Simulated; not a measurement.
# CH4BFSe (SMILES CB(F)[SeH]): PBE0/6-31G(d) (spherical functions)

Aim: the vertical singlet–triplet gap of CH4BFSe at PBE0/6-31G* (spherical functions), from 2 runs. 

The results are computed with an electronic-structure code.

96 further runs of the same task are left out: 96 set aside as unsound or not needed. Runs told in other sessions of the task aren't counted.

## (1) Starting point

The species is CH4BFSe (8 atoms), meant as a singlet with charge 0. As SMILES, `CB(F)[SeH]`. Geometry: relaxed at PBE0-D4/def2-TZVP. This is one conformer, not always the lowest.

Bond lengths: C1–B2 1.557 Å, B2–F3 1.330 Å, B2–Se4 1.950 Å, C1–H5 1.096 Å, C1–H6 1.089 Å, C1–H7 1.095 Å, Se4–H8 1.466 Å. Angles: C1–B2–F3 119.3°, C1–B2–Se4 126.3°, F3–B2–Se4 114.5°, B2–C1–H5 109.2°, B2–C1–H6 114.6°, B2–C1–H7 109.4°, B2–Se4–H8 94.6°, H5–C1–H6 108.5°, H5–C1–H7 106.2°, H6–C1–H7 108.6°.

## (2) The energy at PBE0/6-31G(d) (spherical functions)

Input file run.yaml:

```yaml
crystal:
  periodic: [false, false, false]
  atoms:
    - {symbol: C, position_ang: [0.031600, 0.924800, -0.033200]}
    - {symbol: B, position_ang: [0.433300, -0.535500, -0.395600]}
    - {symbol: F, position_ang: [1.392300, -0.742200, -1.294100]}
    - {symbol: Se, position_ang: [-0.342700, -2.163400, 0.345700]}
    - {symbol: H, position_ang: [-0.308800, 1.440600, -0.937900]}
    - {symbol: H, position_ang: [-0.746600, 1.005800, 0.724100]}
    - {symbol: H, position_ang: [0.915800, 1.469900, 0.314200]}
    - {symbol: H, position_ang: [-1.283000, -1.457200, 1.221200]}
basis:
  gaussian:
    orbitals: 6-31G_st_-spherical.json
hamiltonian:
  xc: {name: PBE0}
accuracy: high
output: {orbitals: {seedname: orbitals}}
```

The basis set 6-31G* is read from a file made from the Basis Set Exchange's data (not shown).

The run is started by

```sh
$ dft run run.yaml --threads 1 --pin off --max-ram 2610MiB --events-out events.jsonl --progress --plain --runs-dir runs
```

The program printed:

```text
Warning: RAYON_NUM_THREADS=1 ignored (pool sized by the plan → 1); use --threads N
Functional definition: PBE0
  name "PBE0"
  parameter a = 0.25
  parameter kappa = 0.804
  parameter beta = 0.06672455060314922
  exchange = (1 - a)*pbe_x(kappa = kappa, mu = beta*pi^2/3) + a*exact_x
  correlation = pbe_c(beta = beta)
1805 factors; integrals over basis functions are off by at most 1.3e-8 eV
mean field evaluation 1: about -69823.0478 eV, gradient 4.0e1 eV
mean field evaluation 2: about -69822.4847 eV, gradient 4.3e1 eV
mean field evaluation 4: about -69826.4156 eV, gradient 1.4e0 eV
mean field evaluation 8: about -69826.5945 eV, gradient 1.9e-1 eV
mean field evaluation 16: about -69826.5946 eV, gradient 8.6e-6 eV
mean field -69826.59460098 eV, -2566.0800214201 hartree, gradient 9.1e-9 eV, S^2 0.000000; 0 other end points of the search recorded, 0 dependent functions left out
reference -69826.59460283 eV, -2566.0800214881 hartree; 29, 29 occupied and 53, 53 virtual orbitals, 1805 factors
Total energy: -69826.59460283 eV, -2566.0800214881 hartree
```

Wall time 8.4 s (1 thread of Arm Neoverse V2, shared host); peak memory 0.28 GiB.

## (3) The triplet, same level

Input file run.yaml:

```yaml
basis:
  gaussian:
    orbitals: 6-31G_st_-spherical.json
crystal:
  periodic: [false, false, false]
  atoms:
    - symbol: C
      position_ang: [0.031600, 0.924800, -0.033200]
    - symbol: B
      position_ang: [0.433300, -0.535500, -0.395600]
    - symbol: F
      position_ang: [1.392300, -0.742200, -1.294100]
    - symbol: Se
      position_ang: [-0.342700, -2.163400, 0.345700]
    - symbol: H
      position_ang: [-0.308800, 1.440600, -0.937900]
    - symbol: H
      position_ang: [-0.746600, 1.005800, 0.724100]
    - symbol: H
      position_ang: [0.915800, 1.469900, 0.314200]
    - symbol: H
      position_ang: [-1.283000, -1.457200, 1.221200]
output: {orbitals: {seedname: orbitals}}
hamiltonian:
  xc: pbe0
magnetization:
  spin_polarized: true
  initial_magnetization: 2
accuracy: high
```

The basis set 6-31G* is read from a file made from the Basis Set Exchange's data (not shown).

The run is started by

```sh
$ dft run run.yaml --threads 1 --pin off --max-ram 2610MiB --events-out events.jsonl --progress --plain --runs-dir runs
```

The program printed, cut to the lines that bear on the results:

```text
Warning: RAYON_NUM_THREADS=1 ignored (pool sized by the plan → 1); use --threads N
[... 7 set-up lines as earlier in the session ...]
1805 factors; integrals over basis functions are off by at most 1.3e-8 eV
mean field evaluation 1: about -69815.4034 eV, gradient 3.4e1 eV
mean field evaluation 2: about -69792.7776 eV, gradient 6.4e1 eV
mean field evaluation 4: about -69820.5764 eV, gradient 5.5e0 eV
mean field evaluation 8: about -69820.9825 eV, gradient 4.0e-1 eV
mean field evaluation 16: about -69820.9832 eV, gradient 2.7e-2 eV
mean field evaluation 32: about -69821.0409 eV, gradient 1.5e0 eV
mean field -69821.05960622 eV, -2565.8766141145 hartree, gradient 6.9e-8 eV, S^2 2.005351; 4 other end points of the search recorded, 0 dependent functions left out
reference -69821.05960828 eV, -2565.8766141903 hartree; 30, 28 occupied and 52, 54 virtual orbitals, 1805 factors
Total energy: -69821.05960828 eV, -2565.8766141903 hartree
```

It took 32 s on 1 thread of Arm Neoverse V2, shared host; peak memory 0.41 GiB.

## (4) Summary of results

At PBE0/6-31G* (spherical functions):

| quantity | value |
| --- | --- |
| singlet: total energy | -2566.08002 Eh |
| singlet: HOMO energy | -7.33 eV |
| singlet: LUMO energy | -0.01 eV |
| singlet: HOMO–LUMO gap | 7.32 eV |
| triplet: total energy | -2565.87661 Eh |
| triplet: HOMO energy (highest over α and β) | -2.07 eV |
| triplet: ⟨S²⟩ | 2.005 |
| vertical energy of the triplet above the singlet | 5.535 eV |

At this shape the triplet lies 5.53 eV (128 kcal/mol) above the singlet.
